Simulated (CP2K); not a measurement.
# SnH3ClO (SMILES [OH][SnH2][Cl]) at PM6

What is the vertical electron affinity of SnH3ClO at PM6? 

The results are computed with CP2K 2026.2.

## 1. The system as given

SnH3ClO has 6 atoms, charge 0, and is taken as a singlet. As SMILES, `[OH][SnH2][Cl]`. Geometry: relaxed at PBE0-D4/def2-TZVP. This is one conformer, not always the lowest.

Bond lengths: O1–Sn2 1.952 Å, Sn2–Cl3 2.330 Å, O1–H4 0.960 Å, Sn2–H5 1.702 Å, Sn2–H6 1.693 Å. Angles: O1–Sn2–Cl3 106.7°, O1–Sn2–H5 110.8°, O1–Sn2–H6 105.2°, Cl3–Sn2–H5 106.1°, Cl3–Sn2–H6 109.1°, Sn2–O1–H4 113.6°, H5–Sn2–H6 118.5°.

## 2. Energy and gradient at PM6

Contents of job.inp:

```
&GLOBAL
 PROJECT_NAME job
 RUN_TYPE ENERGY_FORCE
 PRINT_LEVEL MEDIUM
&END
&FORCE_EVAL
 METHOD QS
 &DFT
  &QS
   METHOD PM6
   EPS_DEFAULT 1.0E-10
   &SE
    &COULOMB
     CUTOFF [angstrom] 50
     RC_RANGE [angstrom] 0
    &END
    &EXCHANGE
     CUTOFF [angstrom] 50
     RC_RANGE [angstrom] 0
    &END
   &END
  &END
  &POISSON
   PERIODIC NONE
   POISSON_SOLVER ANALYTIC
  &END
  &SCF
   SCF_GUESS ATOMIC
   EPS_SCF 1.0E-06
   MAX_SCF 100
   ADDED_MOS 8
   &DIAGONALIZATION
    ALGORITHM STANDARD
   &END
   &MIXING
    METHOD DIRECT_P_MIXING
    ALPHA 0.4
   &END
  &END
  &PRINT
   &MOMENTS
    PERIODIC F
    REFERENCE COM
    MAX_MOMENT 1
   &END
   &MO ON
    ENERGIES T
    OCCUPATION_NUMBERS T
    NDIGITS 6
    &EACH
     QS_SCF 0
    &END
    ADD_LAST NUMERIC
   &END
   &HIRSHFELD OFF
   &END
  &END
 &END
 &SUBSYS
  &CELL
   ABC 11.2 10.5 10.8
   PERIODIC NONE
  &END
  &COORD
   O      3.977850     4.693800     4.910250
   Sn     5.627350     5.634600     5.362550
   Cl     7.222150     4.003400     5.836050
   H      4.085950     4.038800     4.216450
   H      6.219450     6.496600     4.020350
   H      5.274150     6.490900     6.779650
  &END
 &END
 &PRINT
  &FORCES ON
  &END
 &END
&END
```

Run with:

```sh
OMP_NUM_THREADS=1 cp2k.psmp -i job.inp > job.out 2>&1
```

The log of the run, cut to the lines that bear on the results:

```text
CP2K| version string:                                       CP2K version 2026.2
[...]
 GLOBAL| Method name                                                        CP2K
[...]
 GLOBAL| Run type                                                   ENERGY_FORCE
[...]
                             - Atoms:                                          6
[...]
                             - Spherical basis functions:                     20
[...]
 Number of electrons:                                                         20
[...]
     1 P_Mix/Diag. 0.40E+00    0.0     0.68459913       -21.2140523992 -2.12E+01
[...]
    16 DIIS/Diag.  0.11E-06    0.0     0.00000011       -24.2987639055 -1.34E-12
  *** SCF run converged in    16 steps ***
  Core-core repulsion energy [eV]:                            755.15655247739733
  Core Hamiltonian energy [eV]:                             -1089.72286950408102
  Two-electron integral energy [eV]:                         -653.27334969234721
  Electronic energy [eV]:                                   -1416.35954435025451
  Total energy [eV]:                                         -661.20299187285730
  Atomic reference energy [eV]:                               658.86568648030584
  Heat of formation [kcal/mol]:                               -53.89954707313984
[...]
 SE_DIPOLE| Moment [Debye]         -0.05944361      -3.05501775       1.31215808
 SE_DIPOLE| Derivative [a.u.]       0.00000000       0.00000000       0.00000000
 ENERGY| Total FORCE_EVAL ( QS ) energy [hartree]            -24.298763905517013
 FORCES| Atomic forces [hartree/bohr]
 FORCES|   Atom     x               y               z               |f|
 FORCES|      1  4.76390184E-04 -1.10437495E-02 -1.06582615E-02   1.53554514E-02
 FORCES|      2  6.60666220E-03  2.98439915E-02  5.25969069E-03   3.10157405E-02
 FORCES|      3  4.00550476E-03 -7.03574716E-03  9.13482512E-04   8.14740798E-03
 FORCES|      4 -8.83380942E-03 -3.36179465E-04  3.22587655E-03   9.41039239E-03
 FORCES|      5 -2.89605995E-03 -6.75233262E-03  3.15345100E-03   7.99533691E-03
 FORCES|      6  6.41312225E-04 -4.67598281E-03 -1.89423926E-03   5.08568963E-03
 FORCES| Sum    -1.87350135E-16  8.32667268E-17 -5.55111512E-17
 FORCES| Total atomic force                                       2.12402705E-16
[...]
```

It took 1.6 s on 1 thread of Intel Xeon Platinum 8259CL at 2.50GHz (Skylake/Cascade Lake), shared host; peak memory 0.18 GiB.

## 3. The doublet anion, same level

Contents of job.inp:

```
&GLOBAL
  PROJECT_NAME job
  RUN_TYPE ENERGY_FORCE
  PRINT_LEVEL MEDIUM
&END GLOBAL

&FORCE_EVAL
  METHOD QUICKSTEP
  &DFT
    CHARGE -1
    MULTIPLICITY 2
    SPIN_POLARIZED T
    &QS
      METHOD PM6
      EPS_DEFAULT 1.0E-10
      &SE
        &COULOMB
          CUTOFF [angstrom] 50
          RC_RANGE [angstrom] 0
        &END COULOMB
        &EXCHANGE
          CUTOFF [angstrom] 50
          RC_RANGE [angstrom] 0
        &END EXCHANGE
      &END SE
    &END QS
    &POISSON
      PERIODIC NONE
      POISSON_SOLVER ANALYTIC
    &END POISSON
    ! SCF settings
    &SCF
      SCF_GUESS ATOMIC
      EPS_SCF 1.0E-06
      MAX_SCF 30
      &OT
        MINIMIZER DIIS
        PRECONDITIONER FULL_ALL
      &END OT
      &OUTER_SCF
        EPS_SCF 1.0E-06
        MAX_SCF 10
      &END OUTER_SCF
    &END SCF
    &PRINT
      &MOMENTS
        PERIODIC F
        REFERENCE COM
        MAX_MOMENT 1
      &END MOMENTS
      &MO_CUBES
        NLUMO 5
        NHOMO -1
        WRITE_CUBE F
      &END MO_CUBES
      &HIRSHFELD OFF
      &END HIRSHFELD
    &END PRINT
  &END DFT
  ! structure
  &SUBSYS
    ! vacuum box
    &CELL
      ABC 11.2 10.5 10.8
      PERIODIC NONE
    &END CELL
    &COORD
      O      3.977850     4.693800     4.910250
      Sn     5.627350     5.634600     5.362550
      Cl     7.222150     4.003400     5.836050
      H      4.085950     4.038800     4.216450
      H      6.219450     6.496600     4.020350
      H      5.274150     6.490900     6.779650
    &END COORD
  &END SUBSYS
  &PRINT
    &FORCES ON
    &END FORCES
  &END PRINT
&END FORCE_EVAL
```

Run with:

```sh
OMP_NUM_THREADS=1 cp2k.psmp -i job.inp -o job.out
```

The log of the run, cut to the lines that bear on the results:

```text
CP2K| version string:                                       CP2K version 2026.2
[...]
 GLOBAL| Method name                                                        CP2K
[...]
 GLOBAL| Run type                                                   ENERGY_FORCE
[...]
                             - Atoms:                                          6
[...]
                             - Spherical basis functions:                     20
[...]
 Number of electrons:                                                         11
[...]
     1 OT DIIS     0.15E+00    0.0     0.15372472       -22.0137665215 -2.20E+01
[...]
     8 OT DIIS     0.15E+00    0.0     0.00000058       -24.3109395100 -4.15E-10
  *** SCF run converged in     8 steps ***
  Core-core repulsion energy [eV]:                            755.15655247739733
  Core Hamiltonian energy [eV]:                             -1116.77578085341770
  Two-electron integral energy [eV]:                         -599.83015708811536
  Electronic energy [eV]:                                   -1416.69085939747515
  Total energy [eV]:                                         -661.53430692007794
  Atomic reference energy [eV]:                               658.86568648030584
  Heat of formation [kcal/mol]:                               -61.53985417233955
[...]
 SE_DIPOLE| Moment [Debye]          0.65676461      -3.83090260       1.34024981
 SE_DIPOLE| Derivative [a.u.]       0.00000000       0.00000000       0.00000000
 *** WARNING in qs_scf_post_se.F:140 :: Printing of MO cube files not ***
 *** implemented for Semi-Empirical method.                           ***
 ENERGY| Total FORCE_EVAL ( QS ) energy [hartree]            -24.310939510137864
 FORCES| Atomic forces [hartree/bohr]
 FORCES|   Atom     x               y               z               |f|
 FORCES|      1 -3.84012748E-02 -2.00441132E-02 -2.30843080E-02   4.90847191E-02
 FORCES|      2  1.50107317E-02  2.15346837E-02  6.11407131E-03   2.69526722E-02
 FORCES|      3  3.53041529E-02 -3.15465101E-02  1.04132231E-02   4.84768061E-02
 FORCES|      4 -3.69982124E-03  5.43208752E-03  8.84628678E-03   1.10205736E-02
 FORCES|      5 -3.45535556E-03  1.23860627E-02 -5.96317005E-03   1.41743934E-02
 FORCES|      6 -4.75843300E-03  1.22377893E-02  3.67389680E-03   1.36346503E-02
 FORCES| Sum    -2.56739074E-16  2.49800181E-16 -2.77555756E-17
 FORCES| Total atomic force                                       3.59284643E-16
[...]
```

Run time: 2.3 s. Hardware: 1 thread of Intel Xeon Platinum 8259CL at 2.50GHz (Skylake/Cascade Lake), shared host; peak memory 0.18 GiB.

## 4. Outcome

Level: PM6.

| quantity | value |
| --- | --- |
| singlet SnH3ClO: total energy | -24.29876 Eh |
| singlet SnH3ClO: dipole moment | 3.33 D |
| singlet SnH3ClO: HOMO energy | -10.91 eV |
| singlet SnH3ClO: LUMO energy | -0.24 eV |
| singlet SnH3ClO: HOMO–LUMO gap | 10.67 eV |
| singlet SnH3ClO: heat of formation at this unrelaxed shape | -53.9 kcal/mol |
| singlet SnH3ClO: largest force on an atom | 1.595 eV/Å |
| doublet anion: total energy | -24.31094 Eh |
| doublet anion: heat of formation at this unrelaxed shape | -61.5 kcal/mol |
| doublet anion: largest force on an atom | 2.524 eV/Å |
| vertical electron affinity (to the doublet anion) | 0.331 eV |

What this shows: At fixed nuclei the extra electron is bound by 0.33 eV (7.6 kcal/mol). The largest force (singlet SnH3ClO) is 1.59 eV/Å: the shape isn't a stationary point for this species at this level. A minimal valence basis can't be trusted even for the sign of an electron affinity.
